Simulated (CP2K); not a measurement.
# GaSnH5 (SMILES [GaH2][SnH3]): a chain of runs

Aim: a structure relaxation (PM3), then the harmonic vibrations of GaSnH5. 

The results are computed with CP2K 2026.2.

2 further runs of the same task are left out: 1 that didn't finish, 1 set aside as unsound or not needed.

### 1 Starting point

GaSnH5: 7 atoms, total charge 0, spin state singlet. As SMILES, `[GaH2][SnH3]`. All atoms were displaced at random from a relaxed shape. The run starts from this shape.

Bond lengths: Ga1–Sn2 2.583 Å, Ga1–H3 1.617 Å, Ga1–H4 1.534 Å, Sn2–H5 1.765 Å, Sn2–H6 1.698 Å, Sn2–H7 1.631 Å. Angles: Ga1–Sn2–H5 110.6°, Ga1–Sn2–H6 117.6°, Ga1–Sn2–H7 121.1°, Sn2–Ga1–H3 120.3°, Sn2–Ga1–H4 124.6°, H5–Sn2–H6 101.9°, H5–Sn2–H7 99.7°, H6–Sn2–H7 103.0°, H3–Ga1–H4 114.9°.

### 2 A structure relaxation at PM3 (run 1)

Input file molecule.xyz:

```xyz
7

Ga    -0.470706    -1.488478     0.044946
Sn     0.321665     0.970079     0.003700
H     -0.465237    -2.323428     1.429323
H     -0.861960    -2.299191    -1.197291
H     -0.223690     1.773307    -1.470482
H     -0.273466     2.009220     1.207770
H      1.908425     1.341989    -0.052167
```

Input file molecule.inp:

```
&GLOBAL
  PROJECT_NAME molecule
  RUN_TYPE GEO_OPT
  PRINT_LEVEL LOW
&END GLOBAL
&MOTION
  &GEO_OPT
    OPTIMIZER LBFGS
    MAX_ITER 100
    MAX_FORCE 1.0E-04
    RMS_FORCE 6.7E-05
  &END GEO_OPT
  &PRINT
    &TRAJECTORY
      &EACH
        GEO_OPT 1
      &END EACH
    &END TRAJECTORY
    &FORCES ON
      &EACH
        GEO_OPT 1
      &END EACH
    &END FORCES
    &RESTART OFF
    &END RESTART
    &RESTART_HISTORY OFF
    &END RESTART_HISTORY
  &END PRINT
&END MOTION
&FORCE_EVAL
  METHOD QUICKSTEP
  &DFT
    CHARGE 0
    MULTIPLICITY 1
    &QS
      METHOD PM3
      EPS_DEFAULT 1.0E-10
      &SE
        &COULOMB
          CUTOFF [angstrom] 50
          RC_RANGE [angstrom] 0
        &END COULOMB
        &EXCHANGE
          CUTOFF [angstrom] 50
          RC_RANGE [angstrom] 0
        &END EXCHANGE
      &END SE
    &END QS
    &POISSON
      PERIODIC NONE
      POISSON_SOLVER ANALYTIC
    &END POISSON
    &SCF
      SCF_GUESS ATOMIC
      EPS_SCF 1.0E-07
      MAX_SCF 100
      &DIAGONALIZATION
        ALGORITHM STANDARD
      &END DIAGONALIZATION
      &MIXING
        METHOD DIRECT_P_MIXING
        ALPHA 0.4
      &END MIXING
    &END SCF
    &PRINT
      &MOMENTS
        PERIODIC F
        REFERENCE COM
        MAX_MOMENT 1
      &END MOMENTS
      &MULLIKEN OFF
      &END MULLIKEN
      &HIRSHFELD OFF
      &END HIRSHFELD
    &END PRINT
  &END DFT
  &SUBSYS
    &CELL
      ABC [angstrom] 10.8 12.3 10.9
      PERIODIC NONE
    &END CELL
    &TOPOLOGY
      COORD_FILE_NAME molecule.xyz
      COORD_FILE_FORMAT XYZ
      &CENTER_COORDINATES
      &END CENTER_COORDINATES
    &END TOPOLOGY
  &END SUBSYS
&END FORCE_EVAL
```

Launch:

```console
$ OMP_NUM_THREADS=1 cp2k.psmp -i molecule.inp > molecule.out 2>&1
```

What it wrote:

```text
CP2K| version string:                                       CP2K version 2026.2
[...]
 GLOBAL| Method name                                                        CP2K
[...]
 GLOBAL| Run type                                                        GEO_OPT
[...]
                             - Atoms:                                          7
[...]
                             - Spherical basis functions:                     13
[...]
 Number of electrons:                                                         12
[...]
     1 P_Mix/Diag. 0.40E+00    0.0     0.83082307        -5.7939520097 -5.79E+00
[...]
  *** SCF run converged in    45 steps ***
[...]
 ENERGY| Total FORCE_EVAL ( QS ) energy [hartree]             -7.886826889743112
[...]
 OPT| Step number                                                              1
[...]
 OPT| Total energy [hartree]                                       -7.8927875552
[...]
 OPT| Step number                                                             32
[...]
 OPT| Total energy [hartree]                                       -7.8993550775
[...]
 OPT| Step number                                                             33
[...]
 OPT| Total energy [hartree]                                       -7.8993552423
[...]
 ***                    GEOMETRY OPTIMIZATION COMPLETED                      ***
[...]
    14 DIIS/Diag.  0.72E-07    0.0     0.00000008        -7.8993552423 -6.93E-14
  *** SCF run converged in    14 steps ***
  Core-core repulsion energy [eV]:                            295.55275256244238
  Core Hamiltonian energy [eV]:                              -293.69913600428697
  Two-electron integral energy [eV]:                         -433.61200855037481
  Electronic energy [eV]:                                    -510.50514027947440
  Total energy [eV]:                                         -214.95238771703200
  Atomic reference energy [eV]:                               218.84609117094672
  Heat of formation [kcal/mol]:                                89.79094185635041
[...]
 SE_DIPOLE| Moment [Debye]          0.33481713       2.38203965      -0.18939212
 SE_DIPOLE| Derivative [a.u.]       0.00000000       0.00000000       0.00000000
 ENERGY| Total FORCE_EVAL ( QS ) energy [hartree]             -7.899355242281862
[...]
```

Run time: 1.8 s. Hardware: 1 thread of Intel Xeon 6975P-C (Granite Rapids), shared host; peak memory 0.18 GiB.

Steps, from the record of the run:

```tsv
step	energy from the first frame kept (eV)	largest force (eV/Å)
1	0.0000	0.3380
3	-0.0447	0.4767
5	-0.1497	0.6945
7	-0.1666	0.1238
9	-0.1725	0.1678
11	-0.1741	0.0439
13	-0.1747	0.0432
15	-0.1754	0.0282
17	-0.1761	0.0319
19	-0.1766	0.0400
21	-0.1772	0.0375
23	-0.1778	0.0689
25	-0.1784	0.0324
27	-0.1786	0.0248
29	-0.1787	0.0111
31	-0.1787	0.0144
33	-0.1787	0.0048
34	-0.1787	0.0048
```

After the run. Bond lengths: Ga1–Sn2 2.469 Å, Ga1–H3 1.600 Å, Ga1–H4 1.601 Å, Sn2–H5 1.702 Å, Sn2–H6 1.702 Å, Sn2–H7 1.704 Å. Angles: Ga1–Sn2–H5 113.7°, Ga1–Sn2–H6 111.6°, Ga1–Sn2–H7 102.9°, Sn2–Ga1–H3 113.0°, Sn2–Ga1–H4 114.7°, H5–Sn2–H6 109.4°, H5–Sn2–H7 109.6°, H6–Sn2–H7 109.4°, H3–Ga1–H4 132.2°.

### 3 The harmonic vibrations at PM3 (run 2)

Input file calc.py:

```python
import numpy as np
from ase import Atoms
from ase.calculators.cp2k import CP2K
from ase.vibrations import Vibrations
from ase.thermochemistry import IdealGasThermo

atoms = Atoms(['Ga', 'Sn', 'H', 'H', 'H', 'H', 'H'],
              positions=[(4.469604, 4.893228, 5.534928),
                         (5.077957, 7.282545, 5.405406),
                         (4.575027, 4.300782, 7.017985),
                         (4.109778, 4.217074, 4.129559),
                         (4.564406, 8.041879, 3.971181),
                         (4.494711, 8.152459, 6.747589),
                         (6.780920, 7.245259, 5.453208)])
atoms.set_cell([10.7, 11.9, 11.0])
atoms.center()
inp = """
&FORCE_EVAL
  METHOD QS
  &DFT
    CHARGE 0
    MULTIPLICITY 1
    &QS
      METHOD PM3
      EPS_DEFAULT 1.0E-10
      &SE
        &COULOMB
          CUTOFF [angstrom] 50
          RC_RANGE [angstrom] 0
        &END COULOMB
        &EXCHANGE
          CUTOFF [angstrom] 50
          RC_RANGE [angstrom] 0
        &END EXCHANGE
      &END SE
    &END QS
    # isolated system
    &POISSON
      PERIODIC NONE
      POISSON_SOLVER ANALYTIC
    &END POISSON
    # self-consistent field
    &SCF
      SCF_GUESS ATOMIC
      EPS_SCF 1.0E-08
      MAX_SCF 100
      &DIAGONALIZATION
        ALGORITHM STANDARD
      &END DIAGONALIZATION
      &MIXING
        METHOD DIRECT_P_MIXING
        ALPHA 0.4
      &END MIXING
    &END SCF
    # extra output
    &PRINT
      &MOMENTS
        PERIODIC F
        REFERENCE COM
        MAX_MOMENT 1
      &END MOMENTS
      &MULLIKEN OFF
      &END MULLIKEN
      &HIRSHFELD OFF
      &END HIRSHFELD
    &END PRINT
  &END DFT
  # atoms, cell and kinds
  &SUBSYS
  &END SUBSYS
&END FORCE_EVAL
"""
calculator = CP2K(command="cp2k.psmp -s", label="run", inp=inp, basis_set=None, basis_set_file=None, potential_file=None, pseudo_potential=None, xc=None, cutoff=None, max_scf=None, charge=None, uks=False,
            force_eval_method=None, print_level="LOW", poisson_solver=None, stress_tensor=False)
atoms.calc = calculator
energy = atoms.get_potential_energy()
print(f"energy {energy:.6f} eV")
vib = Vibrations(atoms, delta=0.005)
vib.run()
vib.summary()
modes = vib.get_energies()[-15:]
thermo = IdealGasThermo(vib_energies=modes, potentialenergy=energy, atoms=atoms, geometry="nonlinear", symmetrynumber=1, spin=0, ignore_imag_modes=True)
thermo.get_gibbs_energy(temperature=200, pressure=101325.0)
```

Launch:

```console
$ OMP_NUM_THREADS=1 python calc.py
```

What it wrote:

```text
energy -214.952388 eV
---------------------
  #    meV     cm^-1
---------------------
  0    2.0i     16.0i
  1    0.0i      0.0i
  2    0.0i      0.0i
  3    0.0       0.0
  4    0.4       3.0
  5    0.4       3.4
  6    3.9      31.1
  7   19.2     154.6
  8   25.3     204.0
  9   26.9     216.7
 10   43.0     346.5
 11   60.0     484.2
 12   60.9     491.2
 13   65.3     526.8
 14   75.8     611.2
 15   76.3     615.2
 16  277.8    2240.4
 17  278.7    2247.6
 18  280.1    2258.8
 19  289.6    2335.5
 20  292.2    2356.8
---------------------
Zero-point energy: 0.938 eV
Enthalpy components at T = 200.00 K:
===============================
Enthalpy components at T = 200.00 K:
===============================
E_pot               -214.952 eV
E_ZPE                  0.937 eV
Cv_trans (0->T)        0.026 eV
Cv_rot (0->T)          0.026 eV
Cv_vib (0->T)          0.050 eV
-------------------------------
U                   -213.913 eV
===============================
(C_v -> C_p)           0.017 eV
-------------------------------
H                   -213.896 eV
===============================

Entropy components at T = 200.00 K and P = 101325.0 Pa:
=================================================
{"":15s}{"S":13s}     {"T*S:13s}
S_trans (1 bar)    0.0017228 eV/K        0.345 eV
S_rot              0.0010473 eV/K        0.209 eV
S_elec             0.0000000 eV/K        0.000 eV
S_vib              0.0004849 eV/K        0.097 eV
S (1 bar -> P)    -0.0000011 eV/K       -0.000 eV
-------------------------------------------------
S                  0.0032538 eV/K        0.651 eV
=================================================

Free energy components at T = 200.00 K and P = 101325.0 Pa:
=======================
    H       -213.896 eV
 -T*S         -0.651 eV
-----------------------
    G       -214.546 eV
=======================
```

run.out, shortened:

```text
CP2K| version string:                                       CP2K version 2026.2
[...]
 GLOBAL| Method name                                                        CP2K
[...]
 GLOBAL| Run type                                                   ENERGY_FORCE
[...]
 *** WARNING in qs_kind_types.F:2264 :: Information provided in the input ***
 *** file regarding BASIS for KIND <Ga> will be ignored!                  ***
 *** WARNING in qs_kind_types.F:2264 :: Information provided in the input ***
 *** file regarding BASIS for KIND <Sn> will be ignored!                  ***
 *** WARNING in qs_kind_types.F:2264 :: Information provided in the input ***
 *** file regarding BASIS for KIND <H> will be ignored!                   ***
[...]
    40 DIIS/Diag.  0.10E-07    0.0     0.00000001        -7.8993490750 -8.88E-15
[...]
  *** SCF run converged in    44 steps ***
  Core-core repulsion energy [eV]:                            295.46663011371794
  Core Hamiltonian energy [eV]:                              -293.71000673996645
  Two-electron integral energy [eV]:                         -433.41768654235051
  Electronic energy [eV]:                                    -510.41885001114173
  Total energy [eV]:                                         -214.95221989742379
  Atomic reference energy [eV]:                               218.84609117094672
  Heat of formation [kcal/mol]:                                89.79481186875982
[...]
 SE_DIPOLE| Moment [Debye]          0.33870581       2.41291767      -0.19030099
 SE_DIPOLE| Derivative [a.u.]       0.00000000       0.00000000       0.00000000
 ENERGY| Total FORCE_EVAL ( QS ) energy [hartree]             -7.899349075024469
[...]
 Number of electrons:                                                         12
[...]
     2 P_Mix/Diag. 0.40E+00    0.0     0.00270040        -7.8
```

It took 3.6 s on 1 thread of Intel Xeon 6975P-C (Granite Rapids), shared host; peak memory 0.18 GiB.

### 4 What came out

```
                                                          quantity             value
                               run 1, PM3: total energy at the end       -7.89936 Eh
                                         run 1, PM3: dipole moment            2.41 D
                                     run 1, PM3: heat of formation     89.8 kcal/mol
                                          run 2, PM3: total energy       -7.89935 Eh
                            run 2, PM3: lowest harmonic wavenumber           31 cm⁻¹
                           run 2, PM3: highest harmonic wavenumber         2357 cm⁻¹
                                     run 2, PM3: zero-point energy       90.4 kJ/mol
run 2, PM3: ideal-gas entropy at 200 K (symmetry number 1 as used)  75.0 cal/(mol K)
```

The optimisation (run 1, PM3) took 33 steps. All 15 modes (run 2, PM3) are real, so the shape is a minimum at this level.
